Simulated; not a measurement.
# YSi2Pd2 (element-swapped structure): how the settings move a single-point run

How sensitive is a single-point run of YSi2Pd2 (element-swapped structure) to its settings? A reference run comes first, then four runs with altered input.

Computed with an electronic-structure code (reference: DFT r2SCAN, plane waves, PAW, scalar-relativistic, no spin polarisation, unless a step's input says otherwise).

## 1. Starting point

The structure is tetragonal, space group I4/mmm (No. 139). The conventional cell has a = 4.123 Å, b = 4.123 Å, c = 9.652 Å, α = 90.00°, β = 90.00°, γ = 90.00°. Around Pd (site symmetry -4m2) lie 4 Si at 2.39 Å. Around Si (site symmetry 4mm) lie 4 Pd at 2.39 Å and 1 Si at 2.41 Å and 4 Y at 3.16 Å. Around Y (site symmetry 4/mmm) lie 10 Si at 3.16 to 3.62 Å and 8 Pd at 3.17 Å.

Coordinates:

```xyz
5
Lattice="0.0000 4.1231 0.0000 4.1231 0.0000 0.0000 2.0615 2.0615 -4.8261" Properties=species:S:1:pos:R:3 pbc="T T T"
Pd    2.0615    4.1231   -2.4130
Pd    4.1231    2.0615   -2.4130
Si    2.0615    2.0615   -1.2065
Si    4.1231    4.1231   -3.6196
Y     0.0000    0.0000    0.0000
```

## 2. Reference

input.yaml

```yaml
crystal:
  lattice:
    - [0.0, 4.123093, 0.0]
    - [4.123093, 0.0, 0.0]
    - [2.061546, 2.061546, -4.82607]
  atoms:
    - { symbol: Pd, position: [0.75, 0.25, 0.5] }
    - { symbol: Pd, position: [0.25, 0.75, 0.5] }
    - { symbol: Si, position: [0.375, 0.375, 0.25] }
    - { symbol: Si, position: [0.625, 0.625, 0.75] }
    - { symbol: "Y", position: [0.0, 0.0, 0.0] }
  symmetry: { tolerance: 0.0003 }
kpoints:
  mp_grid: { grid: [5, 5, 5], shift: [0, 0, 0] }
magnetization:
  spin_polarized: false
scf:
  occupations: { method: fermi_dirac }
hamiltonian:
  pseudopotentials: { kind: paw }
  xc: r2scan
basis:
  ecutwfc: 500
output:
  forces: true
  stress: true
  eigenvalues: true
```

Run with:

```sh
> dft run input.yaml --threads 1 --pin off --max-ram 2560MiB --backend cpu --events-out ev --progress --plain --runs-dir out
```

## 3. Variant: starting moments, spin_polarized true, lower_state_search light, scf.algorithm density_mixing

input.yaml

```yaml
crystal:
  lattice:
    - [0.0, 4.123093, 0.0]
    - [4.123093, 0.0, 0.0]
    - [2.061546, 2.061546, -4.82607]
  atoms:
    - { symbol: Pd, position: [0.75, 0.25, 0.5], spin: 0.2 }
    - { symbol: Pd, position: [0.25, 0.75, 0.5], spin: 0.2 }
    - { symbol: Si, position: [0.375, 0.375, 0.25], spin: 0.2 }
    - { symbol: Si, position: [0.625, 0.625, 0.75], spin: 0.2 }
    - { symbol: "Y", position: [0.0, 0.0, 0.0], spin: 0.2 }
  symmetry: { tolerance: 0.0003 }
kpoints:
  mp_grid: { grid: [5, 5, 5], shift: [0, 0, 0] }
magnetization:
  spin_polarized: true
scf:
  occupations: { method: fermi_dirac }
  lower_state_search: light
  algorithm: density_mixing
hamiltonian:
  pseudopotentials: { kind: paw }
  xc: r2scan
basis:
  ecutwfc: 500
output:
  forces: true
  stress: true
  eigenvalues: true
  write_density: true
  write_potential: true
  elf: true
  volumetric_format: npy
```

## 4. Variant: starting moments, spin_polarized true, occupations.method methfessel_paxton, occupations.width 0.005, xc_grid 3

input.yaml

```yaml
crystal:
  lattice:
    - [0.0, 4.123093, 0.0]
    - [4.123093, 0.0, 0.0]
    - [2.061546, 2.061546, -4.82607]
  atoms:
    - { symbol: Pd, position: [0.75, 0.25, 0.5], spin: 0.2 }
    - { symbol: Pd, position: [0.25, 0.75, 0.5], spin: 0.2 }
    - { symbol: Si, position: [0.375, 0.375, 0.25], spin: 0.2 }
    - { symbol: Si, position: [0.625, 0.625, 0.75], spin: 0.2 }
    - { symbol: "Y", position: [0.0, 0.0, 0.0], spin: 0.2 }
  symmetry: { tolerance: 0.0003 }
kpoints:
  mp_grid: { grid: [5, 5, 5], shift: [0, 0, 0] }
magnetization:
  spin_polarized: true
scf:
  occupations: { method: methfessel_paxton, width: 0.005 }
hamiltonian:
  pseudopotentials: { kind: paw }
  xc: r2scan
basis:
  ecutwfc: 500
  xc_grid: 3
output:
  forces: true
  stress: true
  eigenvalues: true
  write_density: true
  write_potential: true
  elf: true
  volumetric_format: npy
```

## 5. Changed: scf.algorithm direct_min

input.yaml: that of step 2 with these lines changed.

```diff
@@ -18,2 +18,3 @@
   occupations: { method: fermi_dirac }
+  algorithm: direct_min
 hamiltonian:
```

## 6. The same system, input altered

input.yaml: that of step 2 with these lines changed.

```diff
@@ -18,2 +18,3 @@
   occupations: { method: fermi_dirac }
+  max_iter: 60
 hamiltonian:
@@ -23,2 +24,3 @@
   ecutwfc: 500
+  ecutrho_ratio: 1
 output:
```

(Steps that only read results are left out.)

Before running it: what results should come out? Wanted: for each run, ending; energy change; pressure; gap; abs. moment; force.

**Answer**, as computed:

```
                                                                                                               run     ending        energy change  pressure (GPa)  gap (eV)  abs. moment (μB)  force (eV/Å)  cycles   time
                                                                                                         reference  converged                    0             7.1      0.00              0.00          1.43       7  8.8 s
                  1: starting moments, spin_polarized true, lower_state_search light, scf.algorithm density_mixing  converged         0.0 meV/atom             7.1      0.00              0.00          1.43      18   31 s
2: starting moments, spin_polarized true, occupations.method methfessel_paxton, occupations.width 0.005, xc_grid 3  converged  +1.0 meV/atom (σ→0)             7.1         -              0.07          1.42      16   28 s
                                                                                       3: scf.algorithm direct_min  converged         0.0 meV/atom             7.1      0.00              0.00          1.43       7   28 s
                                                                                                4: ecutrho_ratio 1  converged       -22.1 meV/atom             9.2      0.00              0.00          1.44       7    8 s
```

Times don't compare one to one where runs were asked for different outputs or read a saved state (see the inputs); cycles may leave out searches for a lower state.

Residual by cycle in the longest SCF loop of each run; runs are numbered as in the table. The quantity is the density residual dr2, in eV.

```
cycle  reference    run 1   run 2   run 3    run 4
    1      0.171     80.7    81.1   0.168     0.17
    3    0.00944     1.15   0.705  0.0028  0.00853
    4     3.8e-4    0.405   0.228  4.8e-4   2.8e-4
    6     7.6e-7   0.0121  0.0127  4.5e-7   6.9e-7
    7     9.1e-8  0.00682  4.7e-4  1.9e-9   7.2e-8
    9          -   4.0e-4  6.0e-5       -        -
   10          -   1.3e-4  2.8e-5       -        -
   12          -   2.6e-6  8.4e-7       -        -
   13          -   4.8e-7  3.6e-7       -        -
   15          -   1.9e-8  7.7e-9       -        -
   16          -   6.6e-9  3.2e-9       -        -
   18          -  5.2e-10       -       -        -
```

**Reading.** Run 4 ran under the cutoff that the potentials recommend, as the log warns, so basis error is mixed into its values.

Caveats on the reference run: its mesh is coarse for a cell with so small a gap or none; the structure is made up and not relaxed.

Timing: 5 timed runs behind this (inputs of 5 atoms) took 8 to 31 s of wall time each (median 28 s), on one thread (processor not recorded). The program was a development build.
